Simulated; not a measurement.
# Pa2Ge (antifluorite): from the first guess to the electronic structure, part 2 of 2

Aim: bring Pa2Ge (antifluorite) to zero pressure, then compute its bands, density of states and charges. The start comes from a prototype table, not from a measured structure.

DFT PBEsol, scalar-relativistic, plane waves, PAW. Earlier steps stand in the parts before.

### Step 6. A single point with the electronic structure

The input, input.yaml:

```yaml
crystal:
  lattice:
    - [0.0, 3.3294090949, 3.3294090949]
    - [3.3294090949, 0.0, 3.3294090949]
    - [3.3294090949, 3.3294090949, 0.0]
  atoms:
    - { symbol: Pa, position: [0.25, 0.25, 0.25], spin: 0.05 }
    - { symbol: Pa, position: [0.75, 0.75, 0.75], spin: 0.05 }
    - { symbol: Ge, position: [0.0, 0.0, 0.0] }
basis:
  ecutwfc: 420
  ecutrho_ratio: 4
kpoints:
  mp_grid: { grid: [8, 8, 8] }
  band_path:
    path:
      - [[0.0, 0.0, 0.0], [0.5, 0.0, 0.5], [0.625, 0.25, 0.625]]
      - [[0.375, 0.375, 0.75], [0.0, 0.0, 0.0], [0.5, 0.5, 0.5], [0.5, 0.25, 0.75], [0.5, 0.0, 0.5]]
    npoints: 14
hamiltonian:
  xc: pbesol
scf:
  occupations: { method: gaussian, width: 0.05 }
  lower_state_search: "off"
  n_extra_bands: 30
output:
  forces: true
  stress: true
  eigenvalues: true
  populations: true
  hubbard: { sites: [{ species: Pa, l: f }] }
  dos: { projected: true, de: 0.02, nscf_kmesh: { grid: [12, 12, 12] } }
  bader: false
magnetization:
  spin_polarized: true
checkpoint:
  read: start.run
  write: ck
  compress: false
  write_wavefunctions: false
  write_every: 100000
```

The run starts from a saved state of the same cell, the folder start.run.

Output:

```text
Warning: RAYON_NUM_THREADS=4 ignored (pool sized by the plan → 4); use --threads N
Pa: projections on atomic orbitals take those of the free atom [Xe 4f14 5d10] 5f2 6s2 6p6 6d1 7s2, of charge +0.00 (hamiltonian.pseudopotentials.projection_atoms); the dataset's partial waves leave at most 6.5e-5 of an orbital's norm unspanned inside its sphere
scf.n_extra_bands = 30 over 20 filled bands (N_el = 40.0): the run solves 50 bands
Engine: dft, x86_64-unknown-linux-gnu
Pseudopotentials: kind: paw
Pseudopotential: Pa, paw, valence charge 13, recommended cutoff 420 eV (normal), Pa.paw
Pseudopotential: Ge, paw, valence charge 14, recommended cutoff 420 eV (normal), Ge.paw
Functional definition: PBEsol
  exchange = pbesol_x
  correlation = pbesol_c
Crystal: 3 atoms, lattice volume = 73.813 Å³
Basis set: ecut = 420 eV, 1459 PW (Γ), exchange–correlation on 64×64×64 points (8 copies of the dense FFT grid, shifted against one another)
Bands: 50, of which v1, the nominal top of the filled ones, is band 20 counted from 1 (19 counted from 0)
Symmetry: 48 space group operations
Space group: Fm-3m (ITA 225), of the structure as read, at distance tolerance 4.2e-5 Å
Magnetic group: BNS 225.116 (UNI 1618), of the structure as read, at distance tolerance 4.2e-5 Å
k-points: 29 of 512
Non-local potential: Pa, projectors of the file, l = 0: 3, l = 1: 2, l = 2: 2, l = 3: 3
Non-local potential: Ge, projectors of the file, l = 0: 2, l = 1: 2, l = 2: 3, l = 3: 1
PAW form: soft (Blöchl's): semilocal exchange-correlation on the pseudo side does not see the compensation charge
PAW frozen core: Pa, regenerated for the run's functional, and the local potential with it (the file was generated under x = pbe(κ = 0.804, μ = 0.2195149727645171), c = pbe(β = 0.06672455060314922))
PAW frozen core: Ge, regenerated for the run's functional, and the local potential with it (the file was generated under x = pbe(κ = 0.804, μ = 0.2195149727645171), c = pbe(β = 0.06672455060314922))
PAW one-centre angular grid: Pa, 590 points (default); XC on 64 Gauss nodes
PAW one-centre angular grid: Ge, 590 points (default); XC on 64 Gauss nodes
Initial density: read from a saved state, or passed on in memory by an earlier SCF of this step, an earlier step, the calling program or the single point that the run made first
Stability of the state it starts from, as read at its close in the collinear treatment: not read negative (Ritz values of 1 − χ₀K, real part plus size of imaginary part, from 0.29 to 0.40, by its mixing steps under the symmetry group of the SCF that read it); its run was given moments
Starting moments: Σ|m| = 0.1 μB on 2 of 3 sites; this step starts from the density that it was given
Initial wavefunctions: pseudopotential atomic-orbital guess
Functional: x = pbesol(κ = 0.804, μ = 0.12345679012345678), c = pbesol(β = 0.046)
iter 1 solved again at ethr=7.45e-8 eV; its pass at ethr=3.10e-3 eV (dr2=2.98e-5 eV) is discarded
SCF iter   1: F=—  HF=-31186.710634 eV  |F-HF|=—  |Δ(HF+E_count)|=         —  Δρ=2.99e-7 (↑2.99e-7 ↓2.90e-7)  dr2=3.22e-10  dr2_m=1.42e-13  M=0.000 μB ∫|m|=0.000 μB  β_m=0.30  ethr=7.45e-8  ⟨swp⟩=3.2  Hψ=21486  notcnv=0
eigensolver tolerance schedule: the retry pair's looser diagonalisation over-reported the residual by 92442.83 of it (diagonalisation noise at an unbounded share of the residual, at the tolerance the schedule requests for it); recorded, not acted on — ethr = c·dr2/N_el stays at c = 1.0e-1
preconditioner: auto → Kerker (q_TF=auto, 2.463 Å⁻¹)  [metal: Δε(μ)=0.017 eV  Ē_g=19.605 eV  σ=0.050 eV  W_gap=0.19  n_scr=14 (ndim 8)  ℏωp=25.9 eV  f_vac=0.000  D(μ)=7.12/eV (n_scr^D=88)]
spin=Collinear: Kerker preconditioning applied to the charge; magnetization (m = ρ↑ − ρ↓) channel mixes plain (no charge-response kernel on spin).
SCF iter   2: F=-31186.710634 eV  HF=-31186.710634 eV  |F-HF|=1.93e-10  |Δ(HF+E_count)|=   2.95e-7  Δρ=2.71e-7 (↑2.71e-7 ↓2.61e-7)  dr2=2.47e-10  dr2_m=9.60e-14  M=0.000 μB ∫|m|=0.000 μB  ethr=1.00e-12  ⟨swp⟩=7.3  Hψ=9788  notcnv=0
WARN: the starting moments were not kept: the SCF closed with an absolute magnetisation of 3.5e-6 μB, where they sum to 0.1 μB in size (2 sites). That is at most 0.1 of that sum. Measured as dr2_m measures the in/out step, that magnetisation stands 1.2e-12 eV from none, at or under the dr2_threshold of 1.0e-7 eV: it is no larger than a step whose dr2_m would equal this threshold. The system may hold no moment; this SCF shows only that its start led to no more than that. This SCF took its magnetisation from a saved state (the deck's checkpoint.read, a session's seed or a resume), or from the single point or search that the run made first, and not from the starting moments. Where the run's atoms have moved since that state, how it is taken is a key of its own (checkpoint.density_extrapolation: follow_atoms, where typed, takes the whole of its magnetisation to them with its atoms, but for some exceptions; the density_extrapolation keyword of a session's seed is the same key). To be rid of a resumed run's state, run its deck in a fresh run directory. To be rid of the state of a single point that the run made first, give starting moments in the input or, where a deck that gives them still makes one, type scf.lower_state_search: off. To try another start, run it without that state.
SCF 1 converged in 2 iterations: F = -31186.710634 eV  dr2 = 2.47e-10
NSCF: frozen V_eff on 86 k-points
NSCF: frozen V_eff on 72 k-points
SCF converged after 2 iterations
Magnetization: 0.0000 μB (20.0000 up, 20.0000 down)
Absolute magnetization: 0.0000 μB (∫|ρ↑−ρ↓|, with the PAW one-centre terms)
Spin contamination: 0.0000 ħ² per cell (⟨S²⟩ above its minimum at these occupations)
Per-site moments (μB) at R_I (Å): [(1.1512988469196147e-6, 1.1893830530069214), (1.151298846870653e-6, 1.1893830530069214), (-2.2811624306701937e-8, 1.1893830530069214)]
Free energy (F): -31186.710634 eV
Harris-Foulkes:  -31186.710634 eV  (|F-HF|=1.93e-10)
Internal energy: -31186.701729 eV  (E = F + TS)
E sigma→0 (E₀):  -31186.706181 eV
Entropy (-TS):   -0.008905 eV (-2.968 meV/atom)
Fermi energy:    16.228126 eV
--- Per-component energies (eV) ---
  E_band       = -21.241435
  E_kinetic    = 613.070049
  E_local      = -3191.368174  (includes V_loc(G=0)·N_el)
  E_nonlocal   = 805.081781
  E_hartree    = 1347.361715
  E_xc         = -544.678152
  E_vxc        = -424.605691  (∫ρ·V_xc dr)
  E_paw        = -26540.672692  (= ΣΔE_a)
  E_vpaw       = -518.143399  (= ΣTr[D̂ρ^β])
  E_aug_tail   = 0.000262  (compensation charges beyond the density's cutoff)
  E_ewald      = -3676.729979
  E_core_change = 1.233461  (= ΣΔE_core)
  E_smearing   = -0.008905  (= −TS)
  E_closure    = -0.000000  (closes the sum)
  Σ components = -31186.710634   (vs F -31186.710634, Δ=0.00e0)
--- Forces (eV/Å), atoms counted from 1 ---
  atom   1  Pa    -0.00000000    -0.00000000    -0.00000000
  atom   2  Pa     0.00000000     0.00000000     0.00000000
  atom   3  Ge     0.00000000    -0.00000000     0.00000000
  max |Σ_I F_I| component: 2.31e-18 eV/Å
--- Stress (GPa, compression-positive) ---
       -0.004525      -0.000000       0.000000
        0.000000      -0.004525       0.000000
        0.000000       0.000000      -0.004525
  P = ⅓ Tr σ = -0.0045 GPa (-0.045 kbar)
--- Band table (eV; the first three rows and the last of 58) ---
  k-point 0 ↑: bands = ["-25.9318", "-25.5382", "-7.8603", "-7.8603", "-7.8603", "-7.7886", "-7.7886", "-2.9059", "-2.9059", "-2.9059", "-1.6183", "-1.6183", "-1.6183", "6.5287", "12.1796", "12.1796", "12.1796", "14.2573", "14.2573", "14.8960", "16.8299", "16.8299", "16.8299", "17.0432", "17.0432", "17.0432", "17.1454", "17.1454", "17.1454", "17.5774", "17.7097", "17.7097", "17.7097", "19.6586", "22.5539", "22.5539", "22.5539", "24.0933", "24.0933", "24.0933", "26.5638", "26.5638", "26.8218", "26.8218", "26.8218", "28.1650", "29.7498", "29.7498", "31.7987", "32.6505"]
  k-point 1 ↑: bands = ["-25.9166", "-25.5530", "-7.8587", "-7.8587", "-7.8547", "-7.7887", "-7.7887", "-2.8992", "-2.8712", "-2.8712", "-1.7284", "-1.6836", "-1.6836", "6.7640", "12.1585", "12.3292", "12.3292", "14.4606", "14.4606", "15.2727", "16.7960", "16.7960", "16.8629", "16.9776", "17.0170", "17.0170", "17.0885", "17.1638", "17.1638", "17.5448", "17.6762", "17.7445", "17.7445", "19.8684", "21.3310", "21.9311", "21.9311", "24.4958", "24.4958", "24.7152", "24.7152", "24.8039", "25.3879", "28.4419", "28.4419", "28.9896", "29.6145", "29.6145", "32.1439", "32.6583"]
  k-point 2 ↑: bands = ["-25.8735", "-25.5954", "-7.8550", "-7.8550", "-7.8420", "-7.7889", "-7.7889", "-2.8662", "-2.7672", "-2.7672", "-1.9947", "-1.8606", "-1.8606", "7.3053", "12.3820", "12.7443", "12.7443", "15.0024", "15.0024", "15.9223", "16.6070", "16.6070", "16.6603", "16.9323", "16.9323", "16.9568", "17.0624", "17.3025", "17.3025", "17.4494", "17.5810", "17.8717", "17.8717", "19.9344", "20.6035", "20.8356", "20.8356", "22.6428", "22.7358", "22.7358", "25.1932", "25.1932", "25.7667", "29.1538", "29.1538", "29.8342", "29.8342", "29.8822", "32.8866", "32.8956"]
  k-point 28 ↓: bands = ["-25.7316", "-25.7316", "-7.8411", "-7.8333", "-7.8333", "-7.7918", "-7.7888", "-3.5930", "-3.4264", "-2.4114", "-2.4114", "-1.2680", "-1.2645", "8.0135", "13.2390", "13.2390", "13.6945", "15.4682", "15.9382", "16.3286", "16.3286", "16.5141", "16.5141", "16.8545", "17.0911", "17.0911", "17.1333", "17.1842", "17.4023", "17.9252", "17.9252", "17.9816", "18.0063", "18.0466", "18.9858", "18.9858", "19.8812", "20.8334", "21.3225", "24.6374", "24.6374", "26.2339", "27.3966", "27.6891", "27.6891", "28.3305", "28.5436", "29.2109", "29.2109", "32.4291"]
--- Löwdin populations: 3 sites ---
  site symbol       q [e]    m [muB]
     0     Pa     13.1682     0.0000
     1     Pa     13.1682     0.0000
     2     Ge     13.5930    -0.0000
  spilling = 0.001763 (of n_electrons = 40.000000)
--- Occupation matrices: 2 shells (Löwdin-built; ε = 2.00e-2, provisional) ---
  Pa0 f_5F: site group Td (-43m)
  Pa0 f_5F up     Tr n = 0.8350  λ = 0.106 0.106 0.106 0.119 0.132 0.132 0.132  [7× z3 0.14 (T1 0.43) T1(0.43)]
  Pa0 f_5F dn     Tr n = 0.8350  λ = 0.106 0.106 0.106 0.119 0.132 0.132 0.132  [7× z3 0.14 (T1 0.43) T1(0.43)]
  Pa1 f_5F: site group Td (-43m)
  Pa1 f_5F up     Tr n = 0.8350  λ = 0.106 0.106 0.106 0.119 0.132 0.132 0.132  [7× z3 0.14 (T1 0.43) T1(0.43)]
  Pa1 f_5F dn     Tr n = 0.8350  λ = 0.106 0.106 0.106 0.119 0.132 0.132 0.132  [7× z3 0.14 (T1 0.43) T1(0.43)]
  Tr n, λ and their labels are of the run-group-symmetrised matrices; stabiliser: 96 of 96 elements of G0×{1,Θ} (closed), max defect 6.0e-7 at τ = 4.2e-3
```

Wall time 11 s (4 threads of an x86-64 CPU, shared host); peak memory 0.66 GiB.

Read off: volume 24.604 Å³/atom, pressure 0.00 GPa, a metal on this mesh, no moment left.

Levels next to the Fermi level at the named points, in eV from the Fermi level:

```
point             filled           empty
  Γ ↑  -1.97 -1.97 -1.33  0.60 0.60 0.60
  X ↑  -0.93 -0.82 -0.27  0.56 0.73 0.73
  U ↑  -1.48 -0.38 -0.16  0.03 0.44 0.44
  K ↑  -1.48 -0.38 -0.16  0.03 0.44 0.44
  L ↑  -0.59 -0.47 -0.47  0.07 0.21 0.21
  W ↑  -2.53 -0.76 -0.29  0.10 0.10 0.29
  Γ ↓  -1.97 -1.97 -1.33  0.60 0.60 0.60
  X ↓  -0.93 -0.82 -0.27  0.56 0.73 0.73
  U ↓  -1.48 -0.38 -0.16  0.03 0.44 0.44
  K ↓  -1.48 -0.38 -0.16  0.03 0.44 0.44
  L ↓  -0.59 -0.47 -0.47  0.07 0.21 0.21
  W ↓  -2.53 -0.76 -0.29  0.10 0.10 0.29
```

Bands that cross the Fermi level on the path (counted from 0), with the number of crossings: 18 ↑: 2, 19 ↑: 4, 20 ↑: 5, 18 ↓: 2, 19 ↓: 4, 20 ↓: 5.

States per cell in windows of 1 eV (zero at the Fermi level), total and by projection:

| from | to | up | down | Pa 5f | Pa 6d | Ge 4p |
| --- | --- | --- | --- | --- | --- | --- |
| -7 | -6 | 0.00 | 0.00 | 0.00 | 0.00 | 0.00 |
| -6 | -5 | 0.00 | 0.00 | 0.00 | 0.00 | 0.00 |
| -5 | -4 | 0.26 | 0.26 | 0.01 | 0.24 | 0.15 |
| -4 | -3 | 0.89 | 0.89 | 0.10 | 0.78 | 0.55 |
| -3 | -2 | 1.69 | 1.69 | 0.51 | 1.37 | 1.12 |
| -2 | -1 | 0.93 | 0.93 | 0.38 | 1.21 | 0.16 |
| -1 | 0 | 2.11 | 2.11 | 2.03 | 1.83 | 0.12 |
| 0 | 1 | 6.88 | 6.88 | 11.52 | 1.65 | 0.15 |
| 1 | 2 | 5.78 | 5.78 | 10.25 | 0.89 | 0.26 |
| 2 | 3 | 1.89 | 1.89 | 1.73 | 1.64 | 0.26 |
| 3 | 4 | 1.36 | 1.36 | 0.60 | 1.73 | 0.15 |
| 4 | 5 | 1.68 | 1.68 | 0.35 | 2.11 | 0.19 |
| 5 | 6 | 1.05 | 1.05 | 0.11 | 1.33 | 0.15 |

Below -7 eV the file holds 2.0 more states, down to its end at -10 eV.

The shells' filling, with natural orbitals sorted by occupation:

```csv
shell,channel,electrons,over 0.8,0.2 to 0.8,under 0.2
Pa 5f (atom 1),up,0.84,0,0,7
Pa 5f (atom 1),down,0.84,0,0,7
```

### Step 7. Outcome

What follows sums up all 2 parts. Changes of volume or cell count from the first structure of part 1.

| quantity | value |
| --- | --- |
| space group | Fm-3m (No. 225) |
| conventional cell | a = 6.659 Å, b = 6.659 Å, c = 6.659 Å, α = 90.00°, β = 90.00°, γ = 90.00° |
| volume | 24.604 Å³/atom |
| pressure | 0.00 GPa |
| gap | none (metal) |
| states at the Fermi level | 7.4 per eV per cell |

In words: Over the 3 runs shown the cell moved from 25.17 to 24.60 Å³/atom, a change of -2.2 %, where the pressure is zero within 0.01 GPa. It comes out metallic; the largest share of the states at the Fermi level is Pa 5f (66 % of the projected weight, then Pa 6d with 29 %). Spin–orbit coupling is left out, though the cell holds Pa; in elements this heavy it can shift levels and gaps by tenths of an eV. A run loses the moments it was seeded with; other starts can end magnetic.
